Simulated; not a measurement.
# Cd4SbO: a trial structure relaxed, part 2 of 3

Where does this trial cell of Cd4SbO go when cell and atoms are let free?

DFT PBE, scalar-relativistic, plane waves, PAW.

## 3. A loose first relaxation

Contents of input.yaml:

```yaml
crystal:
  lattice:
    - [4.8547133, 0.0, 0.0]
    - [0.0, 4.8547133, 0.0]
    - [0.0, 0.0, 4.8547133]
  atoms:
    - { symbol: Cd, position: [0.148, 0.148, 0.148] }
    - { symbol: Cd, position: [0.148, 0.852, 0.852] }
    - { symbol: Cd, position: [0.852, 0.852, 0.148] }
    - { symbol: Cd, position: [0.852, 0.148, 0.852] }
    - { symbol: Sb, position: [0.5, 0.5, 0.5] }
    - { symbol: O, position: [0.0, 0.0, 0.0] }
basis:
  ecutwfc: 420
kpoints:
  mp_grid: { grid: [4, 4, 4] }
hamiltonian:
  xc: pbe
scf:
  occupations: { method: gaussian, width: 0.1 }
  lower_state_search: "off"
output:
  forces: true
  stress: true
  eigenvalues: true
relax:
  adjacent_minimum: "off"
  f_tol: 0.04
  max_steps: 70
  cell: { stress_tol: 0.4 }
```

Started as:

```sh
> dft run input.yaml --threads 1 --pin off --max-ram 2560MiB --backend cpu --events-out ev --progress --plain --runs-dir out
```

Standard output:

```text
Warning: RAYON_NUM_THREADS=1 ignored (pool sized by the plan → 1); use --threads N
Engine: dft, x86_64-unknown-linux-gnu
Pseudopotentials: kind: paw
Pseudopotential: Cd, paw, valence charge 20, recommended cutoff 420 eV (normal), Cd.paw
Pseudopotential: Sb, paw, valence charge 15, recommended cutoff 420 eV (normal), Sb.paw
Pseudopotential: O, paw, valence charge 6, recommended cutoff 420 eV (normal), O.paw
Functional definition: PBE
  parameter kappa = 0.804
  parameter beta = 0.06672455060314922
  exchange = pbe_x(kappa = kappa, mu = beta*pi^2/3)
  correlation = pbe_c(beta = beta)
Crystal: 6 atoms, lattice volume = 114.417 Å³
Basis set: ecut = 420 eV, 2205 PW (Γ), exchange–correlation on 72×72×72 points (8 copies of the dense FFT grid, shifted against one another)
Bands: 61, of which v1, the nominal top of the filled ones, is band 51 counted from 1 (50 counted from 0)
Symmetry: 24 space group operations
Space group: P-43m (ITA 215), of the structure as read, at distance tolerance 4.9e-5 Å
k-points: 10 of 64 (time reversal used)
Non-local potential: Cd, projectors of the file, l = 0: 3, l = 1: 2, l = 2: 2, l = 3: 1
Non-local potential: Sb, projectors of the file, l = 0: 2, l = 1: 2, l = 2: 2, l = 3: 2
Non-local potential: O, projectors of the file, l = 0: 2, l = 1: 2, l = 2: 1
PAW form: soft (Blöchl's): semilocal exchange-correlation on the pseudo side does not see the compensation charge
PAW one-centre angular grid: Cd, 590 points (default); XC on 64 Gauss nodes
PAW one-centre angular grid: Sb, 590 points (default); XC on 64 Gauss nodes
PAW one-centre angular grid: O, 110 points (default); XC on 64 Gauss nodes
Initial density: superposition of atomic densities (neutral atoms: chi_scale 0, normalization atom), corrected by the library's trained network
Initial wavefunctions: pseudopotential atomic-orbital guess
Functional: x = pbe(κ = 0.804, μ = 0.2195149727645171), c = pbe(β = 0.06672455060314922)
SCF iter   1: F=—  HF=-39954.800296 eV  |F-HF|=—  |Δ(HF+E_count)|=         —  Δρ=1.07e-1  dr2=2.07e1  ethr=1.77e-3  ⟨swp⟩=7.3  Hψ=2925  notcnv=0  defer=9
preconditioner: auto → LDOS  [insulator: Δε(μ)=0.232 eV  Ē_g=18.212 eV  σ=0.100 eV  W_gap=0.52  n_scr=32 (ndim 8)  ℏωp=27.1 eV  f_vac=0.021  D(μ)=4.27/eV (n_scr^D=32)  ε∞_Penn≈3.2  β→1.0]
SCF iter   2: F=—  HF=-39950.409502 eV  |F-HF|=—  |Δ(HF+E_count)|=    4.39e0  Δρ=6.10e-2  dr2=2.61e0  ethr=1.77e-3  ⟨swp⟩=4.7  Hψ=1448  notcnv=0  defer=27
preconditioner: auto → Kerker (q_TF=auto, 2.672 Å⁻¹)  [metal: Δε(μ)=0.029 eV  Ē_g=14.195 eV  σ=0.100 eV  W_gap=0.16  n_scr=32 (ndim 8)  ℏωp=24.8 eV  f_vac=0.008  D(μ)=9.61/eV (n_scr^D=122)  β→0.5]
SCF iter   3: F=—  HF=-39949.667875 eV  |F-HF|=—  |Δ(HF+E_count)|=   7.42e-1  Δρ=1.36e-2  dr2=4.54e-1  ethr=1.77e-3  ⟨swp⟩=3.0  Hψ=1271  notcnv=0  defer=25
SCF iter   4: F=—  HF=-39949.610582 eV  |F-HF|=—  |Δ(HF+E_count)|=   5.73e-2  Δρ=9.30e-3  dr2=2.17e-1  ethr=4.49e-4  ⟨swp⟩=2.0  Hψ=792  notcnv=0  defer=25
SCF iter   5: F=—  HF=-39949.577524 eV  |F-HF|=—  |Δ(HF+E_count)|=   3.31e-2  Δρ=3.58e-3  dr2=1.31e-2  ethr=2.15e-4  ⟨swp⟩=2.1  Hψ=708  notcnv=0  defer=25
SCF iter   6: F=—  HF=-39949.578310 eV  |F-HF|=—  |Δ(HF+E_count)|=   7.86e-4  Δρ=1.28e-3  dr2=2.82e-3  ethr=1.29e-5  ⟨swp⟩=2.5  Hψ=944  notcnv=0  defer=25
SCF iter   7: F=—  HF=-39949.578126 eV  |F-HF|=—  |Δ(HF+E_count)|=   1.84e-4  Δρ=3.66e-4  dr2=1.87e-4  ethr=2.79e-6  ⟨swp⟩=2.0  Hψ=632  notcnv=0  defer=25
SCF iter   8: F=—  HF=-39949.578129 eV  |F-HF|=—  |Δ(HF+E_count)|=   3.14e-6  Δρ=1.07e-4  dr2=2.05e-5  ethr=1.85e-7  ⟨swp⟩=2.0  Hψ=928  notcnv=0  defer=25
SCF iter   9: F=—  HF=-39949.578141 eV  |F-HF|=—  |Δ(HF+E_count)|=   1.14e-5  Δρ=7.72e-5  dr2=8.81e-6  ethr=2.03e-8  ⟨swp⟩=2.0  Hψ=925  notcnv=0  defer=25
SCF iter  10: F=—  HF=-39949.578141 eV  |F-HF|=—  |Δ(HF+E_count)|=   6.59e-7  Δρ=1.30e-5  dr2=2.36e-7  ethr=8.72e-9  ⟨swp⟩=2.0  Hψ=652  notcnv=0  defer=25
SCF iter  11: F=-39949.578142 eV  HF=-39949.578142 eV  |F-HF|=2.01e-9  |Δ(HF+E_count)|=   1.05e-7  Δρ=2.99e-6  dr2=1.35e-8  ethr=9.90e-11  ⟨swp⟩=13.8  Hψ=2844  notcnv=0
SCF 1 converged in 11 iterations: F = -39949.578142 eV  dr2 = 1.35e-8
relax step   1: F+E_penalty+E_count = -39949.57814160 eV  Δ(F+E_penalty+E_count) = +0.000e0 eV  max|allowed force component| = 8.212e1 eV/Å  Δτ_max = 0.0000 Å  P = +328.500 GPa  Ω = 114.417 Å³  (11 SCF iters, dr2 threshold 1.00e-7 eV, accepted)
Crystal: 6 atoms, lattice volume = 119.190 Å³
Basis set: ecut = 420 eV, 2325 PW (Γ), exchange–correlation on 72×72×72 points (8 copies of the dense FFT grid, shifted against one another)
Initial density: handed on by an earlier stage of this run
Initial wavefunctions: those handed on with the density
SCF iter   1: F=—  HF=-40027.496202 eV  |F-HF|=—  |Δ(HF+E_count)|=         —  Δρ=9.02e-2  dr2=4.59e0  ethr=3.10e-3  ⟨swp⟩=6.6  Hψ=2448  notcnv=0  defer=3
preconditioner: auto → Kerker (q_TF=auto, 2.654 Å⁻¹)  [metal: Δε(μ)=0.042 eV  Ē_g=14.595 eV  σ=0.100 eV  W_gap=0.23  n_scr=32 (ndim 8)  ℏωp=25.7 eV  f_vac=0.004  D(μ)=5.96/eV (n_scr^D=56)]
SCF iter   2: F=—  HF=-40026.487646 eV  |F-HF|=—  |Δ(HF+E_count)|=    1.01e0  Δρ=2.88e-2  dr2=5.32e-1  ethr=3.10e-3  ⟨swp⟩=3.0  Hψ=1187  notcnv=0  defer=23
preconditioner: auto → Resta (q_TF=auto, 2.654 Å⁻¹)  ε∞=4.2  [insulator: Δε(μ)=0.150 eV  Ē_g=14.318 eV  σ=0.100 eV  W_gap=0.68  n_scr=32 (ndim 8)  ℏωp=25.7 eV  f_vac=0.004  D(μ)=3.02/eV (n_scr^D=18)  ε∞_Penn≈4.2]
SCF iter   3: F=—  HF=-40026.490660 eV  |F-HF|=—  |Δ(HF+E_count)|=   3.01e-3  Δρ=1.25e-2  dr2=6.33e-2  ethr=5.26e-4  ⟨swp⟩=2.4  Hψ=910  notcnv=0  defer=23
SCF iter   4: F=—  HF=-40026.502471 eV  |F-HF|=—  |Δ(HF+E_count)|=   1.18e-2  Δρ=2.33e-3  dr2=5.50e-3  ethr=6.26e-5  ⟨swp⟩=2.0  Hψ=1107  notcnv=0  defer=23
SCF iter   5: F=—  HF=-40026.502198 eV  |F-HF|=—  |Δ(HF+E_count)|=   2.73e-4  Δρ=7.18e-4  dr2=5.07e-4  ethr=5.45e-6  ⟨swp⟩=2.0  Hψ=802  notcnv=0  defer=23
SCF iter   6: F=—  HF=-40026.502130 eV  |F-HF|=—  |Δ(HF+E_count)|=   6.81e-5  Δρ=1.31e-4  dr2=3.04e-5  ethr=5.02e-7  ⟨swp⟩=2.9  Hψ=1075  notcnv=0  defer=23
SCF iter   7: F=—  HF=-40026.502134 eV  |F-HF|=—  |Δ(HF+E_count)|=   4.33e-6  Δρ=2.80e-5  dr2=1.06e-6  ethr=3.01e-8  ⟨swp⟩=2.0  Hψ=827  notcnv=0  defer=23
SCF iter   8: F=-40026.502135 eV  HF=-40026.502135 eV  |F-HF|=1.32e-8  |Δ(HF+E_count)|=   6.33e-7  Δρ=8.71e-6  dr2=9.26e-8  ethr=5.94e-10  ⟨swp⟩=10.5  Hψ=2833  notcnv=0
SCF 2 converged in 8 iterations: F = -40026.502135 eV  dr2 = 9.26e-8
relax step   2: F+E_penalty+E_count = -40026.50213486 eV  Δ(F+E_penalty+E_count) = -7.692e1 eV  max|allowed force component| = 3.025e1 eV/Å  Δτ_max = 0.1950 Å  P = +137.591 GPa  Ω = 119.190 Å³  energy of the carried Pulay correction = -1.928e-2 eV  (8 SCF iters, dr2 threshold 6.00e-7 eV, accepted)
Crystal: 6 atoms, lattice volume = 137.200 Å³
Basis set: ecut = 420 eV, 2721 PW (Γ), exchange–correlation on 72×72×72 points (8 copies of the dense FFT grid, shifted against one another)
iter 1 solved again at ethr=1.51e-3 eV; its pass at ethr=3.10e-3 eV (dr2=1.52e0 eV) is discarded
SCF iter   1: F=—  HF=-40048.775312 eV  |F-HF|=—  |Δ(HF+E_count)|=         —  Δρ=4.42e-2  dr2=1.52e0  ethr=1.51e-3  ⟨swp⟩=1.3  Hψ=3077  notcnv=0
preconditioner: auto → LDOS  [metal: Δε(μ)=0.057 eV  Ē_g=12.938 eV  σ=0.100 eV  W_gap=0.31  n_scr=32 (ndim 8)  ℏωp=23.9 eV  f_vac=0.014  D(μ)=5.61/eV (n_scr^D=32)  β→1.0]
SCF iter   2: F=—  HF=-40048.453847 eV  |F-HF|=—  |Δ(HF+E_count)|=   3.21e-1  Δρ=1.62e-2  dr2=4.93e-1  ethr=1.51e-3  ⟨swp⟩=2.7  Hψ=1033  notcnv=0
SCF iter   3: F=—  HF=-40048.407140 eV  |F-HF|=—  |Δ(HF+E_count)|=   4.67e-2  Δρ=1.44e-2  dr2=2.09e-1  ethr=4.88e-4  ⟨swp⟩=2.0  Hψ=1074  notcnv=0  defer=26
SCF iter   4: F=—  HF=-40048.354168 eV  |F-HF|=—  |Δ(HF+E_count)|=   5.30e-2  Δρ=5.90e-3  dr2=5.57e-2  ethr=2.07e-4  ⟨swp⟩=2.0  Hψ=956  notcnv=0  defer=26
SCF iter   5: F=—  HF=-40048.341513 eV  |F-HF|=—  |Δ(HF+E_count)|=   1.27e-2  Δρ=1.04e-3  dr2=2.22e-3  ethr=5.51e-5  ⟨swp⟩=2.1  Hψ=906  notcnv=0  defer=26
SCF iter   6: F=—  HF=-40048.341541 eV  |F-HF|=—  |Δ(HF+E_count)|=   2.74e-5  Δρ=4.72e-4  dr2=2.41e-4  ethr=2.20e-6  ⟨swp⟩=2.4  Hψ=900  notcnv=0  defer=26
SCF iter   7: F=—  HF=-40048.341525 eV  |F-HF|=—  |Δ(HF+E_count)|=   1.59e-5  Δρ=1.11e-4  dr2=1.52e-5  ethr=2.38e-7  ⟨swp⟩=2.0  Hψ=995  notcnv=0  defer=26
SCF iter   8: F=—  HF=-40048.341537 eV  |F-HF|=—  |Δ(HF+E_count)|=   1.24e-5  Δρ=2.24e-5  dr2=6.86e-7  ethr=1.50e-8  ⟨swp⟩=2.0  Hψ=942  notcnv=0  defer=26
SCF iter   9: F=-40048.341538 eV  HF=-40048.341538 eV  |F-HF|=1.68e-8  |Δ(HF+E_count)|=   5.63e-7  Δρ=5.15e-6  dr2=6.23e-8  ethr=5.94e-10  ⟨swp⟩=9.7  Hψ=2649  notcnv=0
SCF 3 converged in 9 iterations: F = -40048.341538 eV  dr2 = 6.23e-8
relax step   3: F+E_penalty+E_count = -40048.34153762 eV  Δ(F+E_penalty+E_count) = -2.184e1 eV  max|allowed force component| = 1.568e1 eV/Å  Δτ_max = 0.0692 Å  P = +64.700 GPa  Ω = 137.200 Å³  energy of the carried Pulay correction = -8.546e-2 eV  (9 SCF iters, dr2 threshold 6.00e-7 eV, accepted)
[... from here on, the SCF cycles and remarks between the steps are left out ...]
relax step   4: F+E_penalty+E_count = -40060.78757895 eV  Δ(F+E_penalty+E_count) = -1.245e1 eV  max|allowed force component| = 6.659e0 eV/Å  Δτ_max = 0.1209 Å  P = +27.990 GPa  Ω = 147.705 Å³  energy of the carried Pulay correction = -1.199e-1 eV  (8 SCF iters, dr2 threshold 6.00e-7 eV, accepted)
relax step   5: F+E_penalty+E_count = -40066.14533382 eV  Δ(F+E_penalty+E_count) = -5.358e0 eV  max|allowed force component| = 1.776e0 eV/Å  Δτ_max = 0.1178 Å  P = +4.307 GPa  Ω = 169.001 Å³  energy of the carried Pulay correction = -1.821e-1 eV  (8 SCF iters, dr2 threshold 6.00e-7 eV, accepted)
relax step   6: F+E_penalty+E_count = -40066.71027978 eV  Δ(F+E_penalty+E_count) = -5.649e-1 eV  max|allowed force component| = 2.575e-1 eV/Å  Δτ_max = 0.1301 Å  P = -4.669 GPa  Ω = 182.427 Å³  energy of the carried Pulay correction = -2.168e-1 eV  (8 SCF iters, dr2 threshold 6.00e-7 eV, accepted)
relax step   7: F+E_penalty+E_count = -40066.88147997 eV  Δ(F+E_penalty+E_count) = -1.712e-1 eV  max|allowed force component| = 7.034e-3 eV/Å  Δτ_max = 0.0185 Å  P = -1.676 GPa  Ω = 175.679 Å³  energy of the carried Pulay correction = -1.998e-1 eV  (7 SCF iters, dr2 threshold 6.00e-7 eV, accepted)
relax step   8: F+E_penalty+E_count = -40066.91484087 eV  Δ(F+E_penalty+E_count) = -3.336e-2 eV  max|allowed force component| = 1.385e-2 eV/Å  Δτ_max = 0.0041 Å  P = +0.140 GPa  Ω = 171.152 Å³  energy of the carried Pulay correction = -1.879e-1 eV  (7 SCF iters, dr2 threshold 6.00e-7 eV, accepted)
relax step   9: F+E_penalty+E_count = -40067.30886868 eV  Δ(F+E_penalty+E_count) = -3.940e-1 eV  max|allowed force component| = 4.971e-3 eV/Å  Δτ_max = 0.0000 Å  P = +3.302 GPa  Ω = 171.152 Å³  stress off target by 3.30e0 GPa  SCF on the basis re-selected at this cell (its energy is not comparable with the rows above)  (8 SCF iters)
relax step  10: F+E_penalty+E_count = -40067.42687014 eV  Δ(F+E_penalty+E_count) = -1.180e-1 eV  max|allowed force component| = 6.645e-4 eV/Å  Δτ_max = 0.0066 Å  P = +1.659 GPa  Ω = 179.290 Å³  energy of the carried Pulay correction = -6.321e-3 eV  (7 SCF iters, dr2 threshold 6.00e-7 eV, accepted)
relax step  11: F+E_penalty+E_count = -40067.46745638 eV  Δ(F+E_penalty+E_count) = -4.059e-2 eV  max|allowed force component| = 4.997e-3 eV/Å  Δτ_max = 0.0067 Å  P = +0.142 GPa  Ω = 188.299 Å³  energy of the carried Pulay correction = -1.510e-2 eV  (7 SCF iters, dr2 threshold 6.00e-7 eV, accepted)
iter 1 solved again at ethr=3.11e-7 eV; its pass at ethr=3.10e-3 eV (dr2=3.14e-4 eV) is discarded
SCF iter   1: F=—  HF=-40067.482380 eV  |F-HF|=—  |Δ(HF+E_count)|=         —  Δρ=4.04e-4  dr2=5.91e-5  ethr=3.11e-7  ⟨swp⟩=3.0  Hψ=3942  notcnv=0
preconditioner: auto → LDOS  [metal: Δε(μ)=0.018 eV  Ē_g=10.972 eV  σ=0.100 eV  W_gap=0.10  n_scr=56 (ndim 8)  ℏωp=20.8 eV  f_vac=0.088  D(μ)=5.00/eV (n_scr^D=26)  β→1.0]
SCF iter   2: F=—  HF=-40067.482518 eV  |F-HF|=—  |Δ(HF+E_count)|=   1.37e-4  Δρ=1.47e-4  dr2=2.42e-5  ethr=5.85e-8  ⟨swp⟩=2.0  Hψ=1080  notcnv=0
SCF iter   3: F=—  HF=-40067.482541 eV  |F-HF|=—  |Δ(HF+E_count)|=   2.27e-5  Δρ=5.60e-5  dr2=4.97e-6  ethr=2.39e-8  ⟨swp⟩=2.0  Hψ=1079  notcnv=0
SCF iter   4: F=—  HF=-40067.482552 eV  |F-HF|=—  |Δ(HF+E_count)|=   1.10e-5  Δρ=1.72e-5  dr2=5.54e-7  ethr=4.92e-9  ⟨swp⟩=2.0  Hψ=1020  notcnv=0
SCF iter   5: F=—  HF=-40067.482552 eV  |F-HF|=—  |Δ(HF+E_count)|=   4.63e-8  Δρ=7.87e-6  dr2=1.23e-7  ethr=5.48e-10  ⟨swp⟩=2.3  Hψ=947  notcnv=0
SCF iter   6: F=—  HF=-40067.482552 eV  |F-HF|=—  |Δ(HF+E_count)|=   1.48e-8  Δρ=1.69e-6  dr2=1.15e-8  ethr=1.22e-10  ⟨swp⟩=2.0  Hψ=892  notcnv=0
SCF iter   7: F=-40067.482552 eV  HF=-40067.482552 eV  |F-HF|=1.60e-10  |Δ(HF+E_count)|=   2.26e-9  Δρ=3.03e-7  dr2=2.29e-10  ethr=3.80e-12  ⟨swp⟩=6.2  Hψ=2258  notcnv=0
SCF 12 converged in 7 iterations: F = -40067.482552 eV  dr2 = 2.29e-10
relax step  12: F+E_penalty+E_count = -40067.48255164 eV  Δ(F+E_penalty+E_count) = -1.510e-2 eV  max|allowed force component| = 5.208e-3 eV/Å  Δτ_max = 0.0000 Å  P = +0.147 GPa  Ω = 188.299 Å³  stress off target by 1.47e-1 GPa  SCF on the basis re-selected at this cell (its energy is not comparable with the rows above)  (7 SCF iters)
basis re-selected at this cell: Δ(F+E_penalty+E_count) = -1.510e-2 eV, ΔP = +0.005 GPa vs the last step (what re-selecting the basis moved, of the pressure what is left beyond the Pulay correction that the steps carried, after the strain that the cell walked since its last selection, with what the two solves' SCF thresholds leave and, on support functions, any second-order correction that the steps lacked; it is no measure of the basis error at this ecutwfc). This SCF's stress stands 1.47e-1 GPa from its target on what of the cell is left free (relax.cell.stress_tol is 4.00e-1 GPa) and its largest allowed force component is 5.21e-3 eV/Å (relax.f_tol is 4.00e-2 eV/Å): within both
SCF converged after 7 iterations
Free energy (F): -40067.482552 eV
Harris-Foulkes:  -40067.482552 eV  (|F-HF|=1.60e-10)
Internal energy: -40067.457569 eV  (E = F + TS)
E sigma→0 (E₀):  -40067.470061 eV
Entropy (-TS):   -0.024982 eV (-4.164 meV/atom)
Fermi energy:    7.664628 eV
--- Per-component energies (eV) ---
  E_band       = -2348.373655
  E_kinetic    = 2397.348757
  E_local      = -18071.999902  (includes V_loc(G=0)·N_el)
  E_nonlocal   = 541.647959
  E_hartree    = 8273.068599
  E_xc         = -915.132747
  E_vxc        = -1071.145993  (∫ρ·V_xc dr)
  E_paw        = -21065.336066  (= ΣΔE_a)
  E_vpaw       = -2690.364165  (= ΣTr[D̂ρ^β])
  E_aug_tail   = 0.002363  (compensation charges beyond the density's cutoff)
  E_ewald      = -11227.056532
  E_smearing   = -0.024982  (= −TS)
  E_closure    = 0.000000  (closes the sum)
  Σ components = -40067.482552   (vs F -40067.482552, Δ=0.00e0)
--- Forces (eV/Å), atoms counted from 1 ---
  atom   1  Cd    -0.00520804    -0.00520804    -0.00520804
  atom   2  Cd    -0.00520804     0.00520804     0.00520804
  atom   3  Cd     0.00520804     0.00520804    -0.00520804
  atom   4  Cd     0.00520804    -0.00520804     0.00520804
  atom   5  Sb     0.00000000    -0.00000000    -0.00000000
  atom   6  O     -0.00000000     0.00000000     0.00000000
  max |Σ_I F_I| component: 2.72e-17 eV/Å
--- Stress (GPa, compression-positive) ---
        0.146799      -0.000000       0.000000
       -0.000000       0.146799       0.000000
        0.000000       0.000000       0.146799
  P = ⅓ Tr σ = 0.1468 GPa (1.468 kbar)
--- Band table (eV; the first three rows and the last of 10) ---
  k-point 0: bands = ["-95.3614", "-95.3613", "-95.3613", "-95.3613", "-56.4517", "-56.4517", "-56.4512", "-56.4512", "-56.4512", "-56.4508", "-56.4508", "-56.4508", "-56.3697", "-56.3672", "-56.3672", "-56.3672", "-21.6133", "-21.6133", "-21.6133", "-21.5998", "-21.5998", "-11.4694", "-2.6476", "-1.8179", "-1.8179", "-1.8179", "-1.4107", "-1.4107", "-1.3415", "-1.3415", "-1.3415", "-1.2185", "-1.2185", "-1.2039", "-1.2039", "-1.2039", "-1.1577", "-1.1577", "-1.1577", "-1.0949", "-1.0949", "-1.0949", "-0.6369", "3.1174", "3.1174", "3.1174", "4.7612", "4.7612", "4.7612", "4.7916", "7.3343", "7.3343", "10.2430", "10.2430", "10.2430", "11.4547", "11.4547", "11.4547", "12.7102", "12.7102", "12.7102"]
  k-point 1: bands = ["-95.3614", "-95.3613", "-95.3613", "-95.3613", "-56.4517", "-56.4516", "-56.4512", "-56.4512", "-56.4512", "-56.4508", "-56.4507", "-56.4507", "-56.3697", "-56.3672", "-56.3672", "-56.3672", "-21.6133", "-21.6133", "-21.6133", "-21.5998", "-21.5998", "-11.4684", "-2.7754", "-1.7859", "-1.7859", "-1.5995", "-1.3995", "-1.3808", "-1.3332", "-1.3332", "-1.3277", "-1.2338", "-1.2277", "-1.2277", "-1.2132", "-1.1761", "-1.1736", "-1.1736", "-1.1527", "-1.1193", "-1.1016", "-1.1016", "-0.6537", "2.8736", "3.1328", "3.1328", "3.5275", "4.8237", "4.8237", "6.0722", "7.6705", "8.2852", "9.5989", "9.6298", "9.6298", "10.1937", "11.2596", "11.2596", "12.4194", "13.0465", "13.7243"]
  k-point 2: bands = ["-95.3614", "-95.3613", "-95.3613", "-95.3613", "-56.4516", "-56.4515", "-56.4514", "-56.4512", "-56.4512", "-56.4509", "-56.4507", "-56.4507", "-56.3697", "-56.3672", "-56.3672", "-56.3672", "-21.6133", "-21.6133", "-21.6133", "-21.5998", "-21.5998", "-11.4674", "-2.8685", "-1.7490", "-1.7490", "-1.4443", "-1.3813", "-1.3375", "-1.3353", "-1.3314", "-1.3314", "-1.2498", "-1.2498", "-1.2424", "-1.2185", "-1.2048", "-1.1918", "-1.1918", "-1.1382", "-1.1060", "-1.1060", "-0.9945", "-0.7262", "2.6657", "2.9751", "3.1485", "3.1485", "4.8890", "4.8890", "7.0609", "8.0982", "8.4456", "8.9097", "9.2011", "9.2011", "10.7725", "11.1499", "11.1499", "11.1621", "12.7862", "13.6221"]
  k-point 9: bands = ["-95.3614", "-95.3613", "-95.3613", "-95.3613", "-56.4516", "-56.4516", "-56.4516", "-56.4513", "-56.4513", "-56.4507", "-56.4507", "-56.4507", "-56.3697", "-56.3671", "-56.3671", "-56.3671", "-21.6133", "-21.6133", "-21.6133", "-21.5997", "-21.5997", "-11.4667", "-2.6195", "-1.8016", "-1.8016", "-1.8016", "-1.3262", "-1.3262", "-1.3262", "-1.3164", "-1.3164", "-1.2774", "-1.2774", "-1.2774", "-1.2113", "-1.2113", "-1.2113", "-1.1619", "-1.1619", "-1.0978", "-1.0978", "-1.0978", "-0.0987", "2.7783", "2.7783", "2.7783", "4.0107", "4.0107", "4.0107", "7.3807", "7.3892", "7.3892", "7.3892", "10.8802", "10.8802", "10.8802", "12.5334", "13.1386", "13.1386", "14.0045", "14.0045"]
--- Relaxed structure (10 steps of the walk, 10 accepted, 2 SCFs on fresh bases) ---
  F+E_penalty+E_count = -40067.48255164 eV   max|allowed force component| = 5.208e-3 eV/Å   (the final SCF, on the basis selected at the relaxed cell)
  cell:  # Å, volume = 188.2994 Å³
    - [5.73169408910245, -2.7861786528802016e-32, -1.527581269654343e-31]
    - [-3.222722773607975e-32, 5.73169408910245, -5.097131927414052e-31]
    - [-1.5083219673057154e-31, -5.097131924509297e-31, 5.73169408910245]
  atoms:
    - { symbol: Cd, position: [0.21996940625837905, 0.21996940625837905, 0.21996940625837905] }
    - { symbol: Cd, position: [0.21996940625837905, 0.780030593741621, 0.780030593741621] }
    - { symbol: Cd, position: [0.780030593741621, 0.780030593741621, 0.21996940625837905] }
    - { symbol: Cd, position: [0.780030593741621, 0.21996940625837905, 0.780030593741621] }
    - { symbol: Sb, position: [0.5, 0.5, 0.5] }
    - { symbol: O, position: [1.191092290988439e-19, 7.890986427798838e-19, -1.3102015200873503e-18] }
```

Run time: 1.9 min. Hardware: 1 thread of Intel Xeon at 2.70GHz, shared host; peak memory 0.47 GiB.

Step by step:

| step | E - E(step 1) (eV/cell) | largest force component (eV/Å) | pressure (GPa) | volume (Å³) |
| --- | --- | --- | --- | --- |
| 1 | 0.0000 | 82.1179 | 328.50 | 114.42 |
| 2 | -76.9240 | 30.2495 | 137.59 | 119.19 |
| 3 | -98.7634 | 15.6842 | 64.70 | 137.20 |
| 4 | -111.2094 | 6.6592 | 27.99 | 147.70 |
| 5 | -116.5672 | 1.7758 | 4.31 | 169.00 |
| 6 | -117.1321 | 0.2575 | -4.67 | 182.43 |
| 7 | -117.3033 | 0.0070 | -1.68 | 175.68 |
| 8 | -117.3367 | 0.0138 | 0.14 | 171.15 |
| 9 | -117.7307 | 0.0050 | 3.30 | 171.15 |
| 10 | -117.8487 | 0.0007 | 1.66 | 179.29 |
| 11 | -117.8893 | 0.0050 | 0.14 | 188.30 |
| 12 | -117.9044 | 0.0052 | 0.15 | 188.30 |

Step 1 is the start. Steps 9, 12 each repeat the geometry before them on a plane-wave basis chosen anew, so the energy can jump there without any move.

|  | before | after | change |
| --- | --- | --- | --- |
| a (Å) | 4.855 | 5.732 | +18.1 % |
| b (Å) | 4.855 | 5.732 | +18.1 % |
| c (Å) | 4.855 | 5.732 | +18.1 % |
| volume (Å³/atom) | 19.07 | 31.38 | +64.6 % |
| shortest distance (Å) | 1.244 | 2.184 | +75.5 % |
| space group (0.01 Å) | P-43m | P-43m | same |

The run keeps the 24 symmetry operations of the start, so it could not have lowered the symmetry.

(Continued in part 3 of 3.)
